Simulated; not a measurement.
# YCrO4 (scheelite): the structure under pressure, part 3 of 3

The task, for YCrO4 (scheelite): follow the structure under pressure.

DFT r2SCAN, scalar-relativistic, plane waves, PAW. The steps go on from the part before.

## (4) Cell and atoms relaxed at 8.2 GPa

It takes the final geometry of step 3.

The input, input.yaml:

```yaml
crystal:
  lattice:
    - [-2.4839336482, 2.4839336482, 5.5629747278]
    - [2.4839336482, -2.4839336482, 5.5629747278]
    - [2.4839336482, 2.4839336482, -5.5629747278]
  atoms:
    - { symbol: "Y", position: [0.875, 0.625, 0.25] }
    - { symbol: "Y", position: [0.125, 0.375, 0.75] }
    - { symbol: Cr, position: [0.375, 0.125, 0.25], spin: 1.0 }
    - { symbol: Cr, position: [0.625, 0.875, 0.75], spin: 1.0 }
    - { symbol: O, position: [0.1531044212, 0.3035944856, 0.3632011853] }
    - { symbol: O, position: [0.8468955788, 0.6964055144, 0.6367988147] }
    - { symbol: O, position: [0.8035944856, 0.9403933004, 0.1504900644] }
    - { symbol: O, position: [0.1964055144, 0.0596066996, 0.8495099356] }
    - { symbol: O, position: [0.4403933004, 0.789903236, 0.1367988147] }
    - { symbol: O, position: [0.5596066996, 0.210096764, 0.8632011853] }
    - { symbol: O, position: [0.289903236, 0.6531044212, 0.3495099356] }
    - { symbol: O, position: [0.710096764, 0.3468955788, 0.6504900644] }
magnetization:
  spin_polarized: true
scf:
  occupations: { method: gaussian, width: 0.02 }
output:
  forces: true
  stress: true
  eigenvalues: true
  populations: true
hamiltonian:
  xc: r2scan
basis:
  ecutwfc: 520
kpoints:
  mp_grid: { grid: [5, 5, 5] }
relax:
  f_tol: 0.005
  max_steps: 60
  cell: { stress_tol: 0.03, p_target: 8.2 }
```

Command:

```console
$ dft run input.yaml --threads 4 --pin off --max-ram 10240MiB --backend cpu --events-out ev --progress --plain --runs-dir out
```

Standard output:

```text
Warning: RAYON_NUM_THREADS=4 ignored (pool sized by the plan → 4); use --threads N
Engine: dft, x86_64-unknown-linux-gnu
Pseudopotentials: kind: paw
Pseudopotential: Y, paw, valence charge 11, recommended cutoff 500 eV (meta_gga), Y.paw
Pseudopotential: Cr, paw, valence charge 14, recommended cutoff 500 eV (meta_gga), Cr.paw
Pseudopotential: O, paw, valence charge 6, recommended cutoff 500 eV (meta_gga), O.paw
Functional definition: r2SCAN
  parameter k0 = 0.174
  parameter k1 = 0.065
  parameter a1 = 4.9479
  exchange = r2scan_x(k0 = k0, k1 = k1, a1 = a1)
  correlation = r2scan_c
Crystal: 12 atoms, lattice volume = 137.293 Å³
Basis set: ecut = 520 eV, 3717 PW (Γ), exchange–correlation on 200×200×200 points (64 copies of the dense FFT grid, shifted against one another)
Bands: 62, of which v1, the nominal top of the filled ones, is band 49 counted from 1 (48 counted from 0)
Symmetry: 8 space group operations
Space group: I41/a (ITA 88), of the structure as read, at distance tolerance 5.2e-5 Å
Magnetic group: BNS 88.81 (UNI 741), of the structure as read, at distance tolerance 5.2e-5 Å
k-points: 21 of 125
Non-local potential: Y, projectors of the file, l = 0: 3, l = 1: 2, l = 2: 2, l = 3: 1
Non-local potential: Cr, projectors of the file, l = 0: 3, l = 1: 2, l = 2: 3, l = 3: 1
Non-local potential: O, projectors of the file, l = 0: 2, l = 1: 2, l = 2: 1
PAW form: soft (Blöchl's): semilocal exchange-correlation on the pseudo side does not see the compensation charge
PAW frozen core: Y, regenerated for the run's functional (the file was generated under x = pbe(κ = 0.804, μ = 0.2195149727645171), c = pbe(β = 0.06672455060314922))
PAW frozen core: Cr, regenerated for the run's functional (the file was generated under x = pbe(κ = 0.804, μ = 0.2195149727645171), c = pbe(β = 0.06672455060314922))
PAW frozen core: O, regenerated for the run's functional (the file was generated under x = pbe(κ = 0.804, μ = 0.2195149727645171), c = pbe(β = 0.06672455060314922))
PAW one-centre angular grid: Y, 590 points (default); XC on 160 Gauss nodes
PAW one-centre angular grid: Cr, 590 points (default); XC on 160 Gauss nodes
PAW one-centre angular grid: O, 302 points (default); XC on 160 Gauss nodes
Initial density: superposition of atomic densities (chi_scale 0.1, normalization cell, long waves kept (reshape's long-wave potential 0.00 eV rms))
Starting moments: Σ|m| = 2 μB on 2 of 12 sites
Initial wavefunctions: pseudopotential atomic-orbital guess
Functional: x = r2scan, c = r2scan; τ floored in thin density (d = 2e-4 eV/Å³)
SCF iter   1: F=—  HF=-19050.803767 eV  |F-HF|=—  |Δ(HF+E_count)|=         —  Δρ=5.83e-2 (↑5.08e-2 ↓5.83e-2)  dr2=1.84e1  dr2_τ=3.97e-1  dr2_m=2.19e-1  M=2.000 μB ∫|m|=2.217 μB  β_m=1.00  ethr=3.10e-3  ⟨swp⟩=6.0  Hψ=8608  notcnv=0  defer=17
Mixer restart at iter 1: flushing history
preconditioner: auto → Kerker (q_TF=auto, 2.579 Å⁻¹)  [metal: Δε(μ)=0.020 eV  Ē_g=14.199 eV  σ=0.020 eV  W_gap=0.47  n_scr=36 (ndim 8)  ℏωp=28.0 eV  f_vac=0.000  D(μ)=6.21/eV (n_scr^D=44)]
spin=Collinear: Kerker preconditioning applied to the charge; magnetization (m = ρ↑ − ρ↓) channel mixes plain (no charge-response kernel on spin).
SCF iter   2: F=—  HF=-19047.715107 eV  |F-HF|=—  |Δ(HF+E_count)|=    3.09e0  Δρ=2.95e-2 (↑2.90e-2 ↓2.95e-2)  dr2=5.55e0  dr2_τ=3.78e-2  dr2_m=3.34e-2  M=2.000 μB ∫|m|=2.312 μB  β_m=1.00  ethr=3.10e-3  ⟨swp⟩=2.8  Hψ=5522  notcnv=0  defer=239  κ⁻¹=1.0e0(r=1)
SCF iter   3: F=—  HF=-19046.368151 eV  |F-HF|=—  |Δ(HF+E_count)|=    1.35e0  Δρ=1.67e-2 (↑1.61e-2 ↓1.67e-2)  dr2=1.05e0  dr2_τ=2.36e-2  dr2_m=2.59e-3  M=2.000 μB ∫|m|=2.394 μB  β_m=1.00  ethr=3.10e-3  ⟨swp⟩=2.0  Hψ=4131  notcnv=0  defer=239  κ⁻¹=4.3e-2(r=2)
SCF iter   4: F=—  HF=-19046.510791 eV  |F-HF|=—  |Δ(HF+E_count)|=   1.43e-1  Δρ=1.00e-2 (↑1.00e-2 ↓9.79e-3)  dr2=4.56e-1  dr2_τ=8.21e-3  dr2_m=3.14e-4  M=2.000 μB ∫|m|=2.417 μB  β_m=1.00  ethr=1.07e-3  ⟨swp⟩=2.1  Hψ=3520  notcnv=0  defer=227  κ⁻¹=1.2e-2(r=3)
SCF iter   5: F=—  HF=-19046.662697 eV  |F-HF|=—  |Δ(HF+E_count)|=   1.52e-1  Δρ=3.18e-3 (↑3.08e-3 ↓3.18e-3)  dr2=6.33e-2  dr2_τ=6.22e-4  dr2_m=1.20e-4  M=2.000 μB ∫|m|=2.459 μB  β_m=1.00  ethr=4.66e-4  ⟨swp⟩=2.1  Hψ=4994  notcnv=0  defer=227  κ⁻¹=5.4e-4(r=4)
SCF iter   6: F=—  HF=-19046.657497 eV  |F-HF|=—  |Δ(HF+E_count)|=         —  Δρ=2.14e-3 (↑2.10e-3 ↓2.14e-3)  dr2=2.76e-2  dr2_τ=3.75e-4  dr2_m=4.14e-5  M=2.000 μB ∫|m|=2.458 μB  β_m=1.00  ethr=6.46e-5  ⟨swp⟩=2.0  Hψ=2965  notcnv=0  defer=227
Mixer restart at iter 6: flushing history
SCF iter   7: F=—  HF=-19046.654555 eV  |F-HF|=—  |Δ(HF+E_count)|=   2.94e-3  Δρ=1.68e-3 (↑1.66e-3 ↓1.68e-3)  dr2=1.94e-2  dr2_τ=1.81e-4  dr2_m=4.38e-6  M=2.000 μB ∫|m|=2.456 μB  β_m=1.00  ethr=2.82e-5  ⟨swp⟩=2.0  Hψ=2932  notcnv=0  defer=227  κ⁻¹=1.0e0(r=1)
SCF iter   8: F=—  HF=-19046.651060 eV  |F-HF|=—  |Δ(HF+E_count)|=   3.50e-3  Δρ=5.62e-4 (↑5.62e-4 ↓5.60e-4)  dr2=2.30e-3  dr2_τ=3.11e-5  dr2_m=1.21e-5  M=2.000 μB ∫|m|=2.449 μB  β_m=1.00  ethr=1.98e-5  ⟨swp⟩=2.0  Hψ=4351  notcnv=0  defer=227  κ⁻¹=1.2e-2(r=2)
SCF iter   9: F=—  HF=-19046.651410 eV  |F-HF|=—  |Δ(HF+E_count)|=   3.50e-4  Δρ=5.30e-4 (↑5.13e-4 ↓5.30e-4)  dr2=2.21e-3  dr2_τ=1.32e-5  dr2_m=1.87e-6  M=2.000 μB ∫|m|=2.450 μB  β_m=1.00  ethr=2.35e-6  ⟨swp⟩=1.0  Hψ=2694  notcnv=0  defer=227  κ⁻¹=1.4e-3(r=3)
SCF iter  10: F=—  HF=-19046.651600 eV  |F-HF|=—  |Δ(HF+E_count)|=   1.90e-4  Δρ=2.02e-4 (↑2.02e-4 ↓1.95e-4)  dr2=5.76e-4  dr2_τ=3.70e-6  dr2_m=1.45e-6  M=2.000 μB ∫|m|=2.451 μB  β_m=1.00  ethr=2.26e-6  ⟨swp⟩=2.5  Hψ=3724  notcnv=0  defer=227  κ⁻¹=8.4e-4(r=4)
SCF iter  11: F=—  HF=-19046.651140 eV  |F-HF|=—  |Δ(HF+E_count)|=   4.60e-4  Δρ=2.30e-4 (↑2.18e-4 ↓2.30e-4)  dr2=1.82e-4  dr2_τ=4.09e-6  dr2_m=5.63e-7  M=2.000 μB ∫|m|=2.451 μB  β_m=1.00  ethr=5.88e-7  ⟨swp⟩=2.1  Hψ=3935  notcnv=0  defer=227  κ⁻¹=7.2e-4(r=5)
SCF iter  12: F=—  HF=-19046.651556 eV  |F-HF|=—  |Δ(HF+E_count)|=   4.16e-4  Δρ=1.02e-4 (↑1.02e-4 ↓8.67e-5)  dr2=3.44e-5  dr2_τ=8.76e-7  dr2_m=2.16e-7  M=2.000 μB ∫|m|=2.450 μB  β_m=1.00  ethr=1.85e-7  ⟨swp⟩=2.0  Hψ=4636  notcnv=0  defer=227  κ⁻¹=2.1e-4(r=6)
SCF iter  13: F=—  HF=-19046.651580 eV  |F-HF|=—  |Δ(HF+E_count)|=   2.46e-5  Δρ=3.60e-5 (↑3.60e-5 ↓3.21e-5)  dr2=4.12e-6  dr2_τ=9.69e-8  dr2_m=4.60e-8  M=2.000 μB ∫|m|=2.450 μB  β_m=1.00  ethr=3.51e-8  ⟨swp⟩=2.0  Hψ=4614  notcnv=0  defer=227  κ⁻¹=2.6e-5(r=7)
SCF iter  14: F=—  HF=-19046.651580 eV  |F-HF|=—  |Δ(HF+E_count)|=   9.83e-9  Δρ=1.91e-5 (↑1.91e-5 ↓1.85e-5)  dr2=1.51e-6  dr2_τ=2.94e-8  dr2_m=5.88e-9  M=2.000 μB ∫|m|=2.450 μB  β_m=1.00  ethr=4.20e-9  ⟨swp⟩=2.0  Hψ=3439  notcnv=0  defer=227  κ⁻¹=1.5e-5(r=8)
SCF iter  15: F=—  HF=-19046.651581 eV  |F-HF|=—  |Δ(HF+E_count)|=   2.28e-7  Δρ=7.01e-6 (↑6.95e-6 ↓7.01e-6)  dr2=1.94e-7  dr2_τ=4.36e-9  dr2_m=6.07e-9  M=2.000 μB ∫|m|=2.450 μB  β_m=1.00  ethr=1.54e-9  ⟨swp⟩=2.0  Hψ=4481  notcnv=0  defer=227  κ⁻¹=2.8e-6(r=8)
SCF iter  16: F=—  HF=-19046.651581 eV  |F-HF|=—  |Δ(HF+E_count)|=   3.61e-8  Δρ=6.15e-6 (↑5.80e-6 ↓6.15e-6)  dr2=1.31e-7  dr2_τ=3.82e-9  dr2_m=3.88e-10  M=2.000 μB ∫|m|=2.450 μB  β_m=1.00  ethr=1.98e-10  ⟨swp⟩=2.5  Hψ=4626  notcnv=0  defer=227  κ⁻¹=1.1e-5(r=8)
SCF iter  17: F=-19046.651581 eV  HF=-19046.651581 eV  |F-HF|=1.66e-9  |Δ(HF+E_count)|=   4.61e-8  Δρ=2.01e-6 (↑2.01e-6 ↓1.80e-6)  dr2=1.45e-8  dr2_τ=2.68e-10  dr2_m=6.81e-10  M=2.000 μB ∫|m|=2.450 μB  ethr=1.02e-10  ⟨swp⟩=10.3  Hψ=9437  notcnv=0
SCF 1 converged in 17 iterations: F = -19046.651581 eV  dr2 = 1.45e-8
relax step   1: F+E_penalty+E_count = -19046.65158071 eV  Δ(F+E_penalty+E_count) = +0.000e0 eV  max|allowed force component| = 4.088e-4 eV/Å  Δτ_max = 0.0000 Å  P = +3.997 GPa  Ω = 137.293 Å³  (17 SCF iters, dr2 threshold 1.00e-7 eV, accepted)
[... from here on, the SCF cycles and remarks between the steps are left out ...]
relax step   2: F+E_penalty+E_count = -19046.44653364 eV  Δ(F+E_penalty+E_count) = +2.050e-1 eV  max|allowed force component| = 1.847e-1 eV/Å  Δτ_max = 0.0163 Å  P = +9.946 GPa  Ω = 132.678 Å³  energy of the carried Pulay correction = +4.415e-3 eV  (12 SCF iters, dr2 threshold 1.20e-6 eV, accepted)
relax step   3: F+E_penalty+E_count = -19046.53885379 eV  Δ(F+E_penalty+E_count) = -9.232e-2 eV  max|allowed force component| = 1.884e-2 eV/Å  Δτ_max = 0.0102 Å  P = +8.036 GPa  Ω = 134.220 Å³  energy of the carried Pulay correction = +2.892e-3 eV  (9 SCF iters, dr2 threshold 1.20e-6 eV, accepted)
relax step   4: F+E_penalty+E_count = -19046.53749769 eV  Δ(F+E_penalty+E_count) = +1.356e-3 eV  max|allowed force component| = 8.896e-3 eV/Å  Δτ_max = 0.0029 Å  P = +8.134 GPa  Ω = 134.187 Å³  energy of the carried Pulay correction = +2.933e-3 eV  (9 SCF iters, dr2 threshold 1.44e-7 eV, accepted)
relax step   5: F+E_penalty+E_count = -19046.53582744 eV  Δ(F+E_penalty+E_count) = +1.670e-3 eV  max|allowed force component| = 3.398e-3 eV/Å  Δτ_max = 0.0005 Å  P = +8.215 GPa  Ω = 134.153 Å³  energy of the carried Pulay correction = +2.965e-3 eV  (9 SCF iters, dr2 threshold 1.20e-8 eV, accepted)
relax step   6: F+E_penalty+E_count = -19046.53267796 eV  Δ(F+E_penalty+E_count) = +3.149e-3 eV  max|allowed force component| = 3.614e-3 eV/Å  Δτ_max = 0.0000 Å  P = +8.226 GPa  Ω = 134.153 Å³  stress off target by 3.31e-2 GPa  SCF on the basis re-selected at this cell (its energy is not comparable with the rows above)  (14 SCF iters)
relax step   7: F+E_penalty+E_count = -19046.53321049 eV  Δ(F+E_penalty+E_count) = -5.325e-4 eV  max|allowed force component| = 2.722e-4 eV/Å  Δτ_max = 0.0005 Å  P = +8.198 GPa  Ω = 134.164 Å³  energy of the carried Pulay correction = -1.140e-5 eV  (10 SCF iters, dr2 threshold 2.74e-9 eV, accepted)
relax step   8: F+E_penalty+E_count = -19046.53323751 eV  Δ(F+E_penalty+E_count) = -2.702e-5 eV  max|allowed force component| = 2.749e-4 eV/Å  Δτ_max = 0.0000 Å  P = +8.198 GPa  Ω = 134.164 Å³  stress off target by 3.33e-3 GPa  SCF on the basis re-selected at this cell (its energy is not comparable with the rows above)  (11 SCF iters)
basis re-selected at this cell: Δ(F+E_penalty+E_count) = -2.702e-5 eV, ΔP = -0.000 GPa vs the last step (what re-selecting the basis moved, of the pressure what is left beyond the Pulay correction that the steps carried, after the strain that the cell walked since its last selection, with what the two solves' SCF thresholds leave and, on support functions, any second-order correction that the steps lacked; it is no measure of the basis error at this ecutwfc). This SCF's stress stands 3.33e-3 GPa from its target on what of the cell is left free (relax.cell.stress_tol is 3.00e-2 GPa) and its largest allowed force component is 2.75e-4 eV/Å (relax.f_tol is 5.00e-3 eV/Å): within both
an SCF from antiferromagnetic starting moments (0.00, 0.00, -2.00, 2.00, 0.00, 0.00, 0.00, 0.00, 0.00, 0.00, 0.00, 0.00 Bohr magnetons, atom by atom) was not made, so that it is not known whether that order lies lower: the deck asks for what bars it, or types moments that do (magnetization.spin_polarized, in the input reference, names some of the keys), or the run goes by scf.lower_state_search: light, the default, which as a rule tries one only behind a close that has lost an order of both signs, or on which an open d or half-filled 4f shell of a PAW file has lost a moment that was set nearer to Hund's than to what is left; or, under a Hubbard U, one that names an f shell that the input leaves bare beside given moments, or a larger moment for a shell of low spin that is given one. standard, with a start from the atoms, tries one behind each close (in a relaxation, ahead of its steps or at their end). To set out from that order, type those moments (crystal.atoms[].spin; where shells were raised to Hund's moment, beside crystal.symmetry.detect: false) under scf.lower_state_search: light. The bands of the close that named these starting moments, or of the one ahead of a search that led to it (under cold or Methfessel-Paxton smearing those of the Gaussian ahead of it) read a cost of +9.17 meV for the turn to them, carried on from a small turn (+9.17 by the pairs of d shells alone)
SCF converged after 11 iterations
Stability not checked: this state was not tested for a lower state beside it, because the mixer in use, unlike msr1, does not test its closes by its own steps (another_mixer; see scf.mixing.algorithm and scf.lower_state_search)
Magnetization: 2.0000 μB (50.0000 up, 48.0000 down)
Absolute magnetization: 2.4612 μB (∫|ρ↑−ρ↓|, with the PAW one-centre terms)
Spin contamination: 0.0334 ħ² per cell (⟨S²⟩ above its minimum at these occupations)
Per-site moments (μB) at R_I (Å): [(0.01254140893177457, 0.9468343385413877), (0.012541408931774422, 0.9468343385413869), (0.7738291218840536, 0.6997404539791268), (0.7738291218840528, 0.6997404539791259), (-0.002854666443502142, 0.6997404539791269), (-0.002854666443502198, 0.6997404539791269), (-0.002854666443502186, 0.6997404539791259), (-0.0028546664435021604, 0.699740453979127), (-0.0028546664435022194, 0.6997404539791268), (-0.0028546664435023165, 0.6997404539791269), (-0.00285466644350215, 0.699740453979127), (-0.0028546664435022714, 0.6997404539791272)]
Free energy (F): -19046.533238 eV
Harris-Foulkes:  -19046.533238 eV  (|F-HF|=1.09e-11)
Internal energy: -19046.533191 eV  (E = F + TS)
E sigma→0 (E₀):  -19046.533214 eV
Entropy (-TS):   -0.000046 eV (-0.004 meV/atom)
Fermi energy:    10.566564 eV
--- Per-component energies (eV) ---
  E_band       = -798.227839
  E_kinetic    = 2711.213586
  E_local      = -7213.297131  (includes V_loc(G=0)·N_el)
  E_nonlocal   = 632.206613
  E_hartree    = 2771.702009
  E_xc         = -1203.404603
  E_vxc        = -1696.985534  (∫ρ·V_xc dr)
  E_paw        = -9363.144434  (= ΣΔE_a)
  E_vpaw       = -879.014172  (= ΣTr[D̂ρ^β])
  E_aug_tail   = 0.006615  (compensation charges beyond the density's cutoff)
  E_vtau       = 104.238022  (kinetic-family band-sum trace: ∫τ·v_τ [+ j·A + Jᵃ·Aᵃ] dr)
  E_ewald      = -7380.707757
  E_core_change = -1.108089  (= ΣΔE_core)
  E_smearing   = -0.000046  (= −TS)
  E_closure    = 0.000000  (closes the sum)
  Σ components = -19046.533238   (vs F -19046.533238, Δ=0.00e0)
--- Forces (eV/Å), atoms counted from 1 ---
  atom   1  Y      0.00000000     0.00000000     0.00000000
  atom   2  Y      0.00000000    -0.00000000     0.00000000
  atom   3  Cr     0.00000000    -0.00000000     0.00000000
  atom   4  Cr     0.00000000    -0.00000000     0.00000000
  atom   5  O     -0.00024718    -0.00006951     0.00027485
  atom   6  O      0.00024718     0.00006951    -0.00027485
  atom   7  O      0.00006951    -0.00024718     0.00027485
  atom   8  O     -0.00006951     0.00024718    -0.00027485
  atom   9  O      0.00024718     0.00006951     0.00027485
  atom  10  O     -0.00024718    -0.00006951    -0.00027485
  atom  11  O     -0.00006951     0.00024718     0.00027485
  atom  12  O      0.00006951    -0.00024718    -0.00027485
  max |Σ_I F_I| component: 7.91e-18 eV/Å
--- Stress (GPa, compression-positive) ---
        8.196671      -0.000119       0.000000
        0.000119       8.196671       0.000000
        0.000000       0.000000       8.200853
  P = ⅓ Tr σ = 8.1981 GPa (81.981 kbar)
--- Band table (eV; the first three rows and the last of 42) ---
  k-point 0 ↑: bands = ["-66.2699", "-66.2692", "-36.5383", "-36.5383", "-36.5363", "-36.5363", "-36.3233", "-36.3141", "-32.3156", "-32.2686", "-12.5639", "-12.1055", "-12.1055", "-12.0837", "-12.0837", "-11.6700", "-10.0524", "-8.8803", "-8.7790", "-8.3768", "-8.3768", "-8.2347", "-8.2347", "-8.2340", "3.8495", "3.8929", "4.0237", "4.2107", "4.2107", "4.2108", "4.6043", "4.9838", "5.3058", "5.5507", "5.6098", "5.6098", "5.7776", "6.0880", "6.0880", "6.7144", "6.7369", "6.7369", "7.2942", "7.2942", "7.4573", "8.1333", "8.5432", "8.5432", "9.7384", "10.5231", "10.5849", "10.8700", "12.4927", "12.4927", "13.1030", "13.1030", "13.2609", "13.2645", "15.8174", "16.0809", "16.2696", "16.9518"]
[... 3 lines left out ...]
--- Relaxed structure (6 steps of the walk, 6 accepted, 2 SCFs on fresh bases) ---
  F+E_penalty+E_count = -19046.53323751 eV   max|allowed force component| = 2.749e-4 eV/Å   (the final SCF, on the basis selected at the relaxed cell)
  cell:  # Å, volume = 134.1637 Å³
    - [-2.4677242390116247, 2.4677242390116247, 5.507845611435584]
    - [2.4677242390116247, -2.4677242390116247, 5.507845611435584]
    - [2.4677242390116247, 2.4677242390116247, -5.507845611435584]
  atoms:
    - { symbol: Y, position: [0.875, 0.625, 0.25] }
    - { symbol: Y, position: [0.125, 0.375, 0.75] }
    - { symbol: Cr, position: [0.375, 0.125, 0.25] }
    - { symbol: Cr, position: [0.625, 0.875, 0.75] }
    - { symbol: O, position: [0.150821746302373, 0.3026599926290496, 0.3616639627001716] }
    - { symbol: O, position: [0.8491782536976271, 0.6973400073709504, 0.6383360372998286] }
    - { symbol: O, position: [0.80265999262905, 0.9409960299288784, 0.15183824632667658] }
    - { symbol: O, position: [0.19734000737095053, 0.05900397007112207, 0.8481617536733234] }
    - { symbol: O, position: [0.4409960299288781, 0.7891577836022015, 0.13833603729982846] }
    - { symbol: O, position: [0.559003970071122, 0.2108422163977986, 0.8616639627001714] }
    - { symbol: O, position: [0.28915778360220135, 0.6508217463023729, 0.3481617536733234] }
    - { symbol: O, position: [0.7108422163977987, 0.3491782536976271, 0.6518382463266766] }
--- Löwdin populations: 12 sites ---
  site symbol       q [e]    m [muB]
     0      Y      9.7844     0.0396
     1      Y      9.7844     0.0396
     2     Cr     12.5906     0.9210
     3     Cr     12.5906     0.9210
     4      O      6.6054     0.0017
     5      O      6.6054     0.0017
     6      O      6.6054     0.0017
     7      O      6.6054     0.0017
     8      O      6.6054     0.0017
     9      O      6.6054     0.0017
    10      O      6.6054     0.0017
    11      O      6.6054     0.0017
  spilling = 0.004152 (of n_electrons = 98.000000)
```

Run time: 3.4 min. Hardware: 4 threads of Intel Xeon at 2.70GHz, shared host; peak memory 1.4 GiB.

Relaxation path:

```csv
step,energy from step 1 (eV/cell),largest force component (eV/Å),pressure (GPa),volume (Å³)
1,0.0000,0.0004,4.00,137.29
2,0.2050,0.1847,9.95,132.68
3,0.1127,0.0188,8.04,134.22
4,0.1141,0.0089,8.13,134.19
5,0.1158,0.0034,8.22,134.15
6,0.1189,0.0036,8.23,134.15
7,0.1184,0.0003,8.20,134.16
8,0.1183,0.0003,8.20,134.16
```

Step 1 is the start. Steps 6, 8 each repeat the geometry before them on a plane-wave basis chosen anew, so the energy can jump there without any move.

Lengths and angles in the start's conventional setting:

«Before» is this run's own start.

|  | before | after | change |
| --- | --- | --- | --- |
| a (Å) | 4.968 | 4.935 | -0.7 % |
| b (Å) | 4.968 | 4.935 | -0.7 % |
| c (Å) | 11.126 | 11.016 | -1.0 % |
| volume (Å³/atom) | 11.44 | 11.18 | -2.3 % |
| shortest distance (Å) | 1.702 | 1.696 | -0.3 % |
| space group (0.01 Å) | I4_1/a | I4_1/a | same |

Forces and stress were held to the start's 8 operations: a distortion of lower symmetry was not tested.

Per atom:

```
atom  moment in the atom's sphere (μB)  Löwdin electrons
  Y1                              0.01              9.78
  Y2                              0.01              9.78
 Cr3                              0.77             12.59
 Cr4                              0.77             12.59
  O5                              0.00              6.61
  O6                              0.00              6.61
  O7                              0.00              6.61
  O8                              0.00              6.61
  O9                              0.00              6.61
 O10                              0.00              6.61
 O11                              0.00              6.61
 O12                              0.00              6.61
```

The Löwdin counts miss 0.41 of the 98 electrons, which the atomic orbitals do not span, so they are no charges.

## (5) The runs side by side

This closing draws on all 3 parts.

```
step  volume (Å³/atom)  pressure (GPa)  energy above the lowest (meV/atom)  gap on the mesh (eV)  moment (μB/cell)  largest site moment (μB)     time
   2             11.72             0.0                                 0.0                  0.00              2.00                      0.78  2.8 min
   3             11.44             4.0                                 3.5                  0.03              2.00                      0.78  2.9 min
   4             11.18             8.2                                13.3                  0.05              2.00                      0.77  3.4 min
```

| quantity | value |
| --- | --- |
| relaxed cell, step 2 (conventional) | a = 5.002 Å, b = 5.002 Å, c = 11.246 Å, α = 90.00°, β = 90.00°, γ = 90.00° |

In words: From 0 to 8.2 GPa the volume falls by 4.6 %, and the gap on the mesh goes from 0.00 eV to 0.05 eV. The space group stays I4_1/a, which the runs' symmetry holds. Other magnetic orders or occupations could lie lower; they were not searched in full.
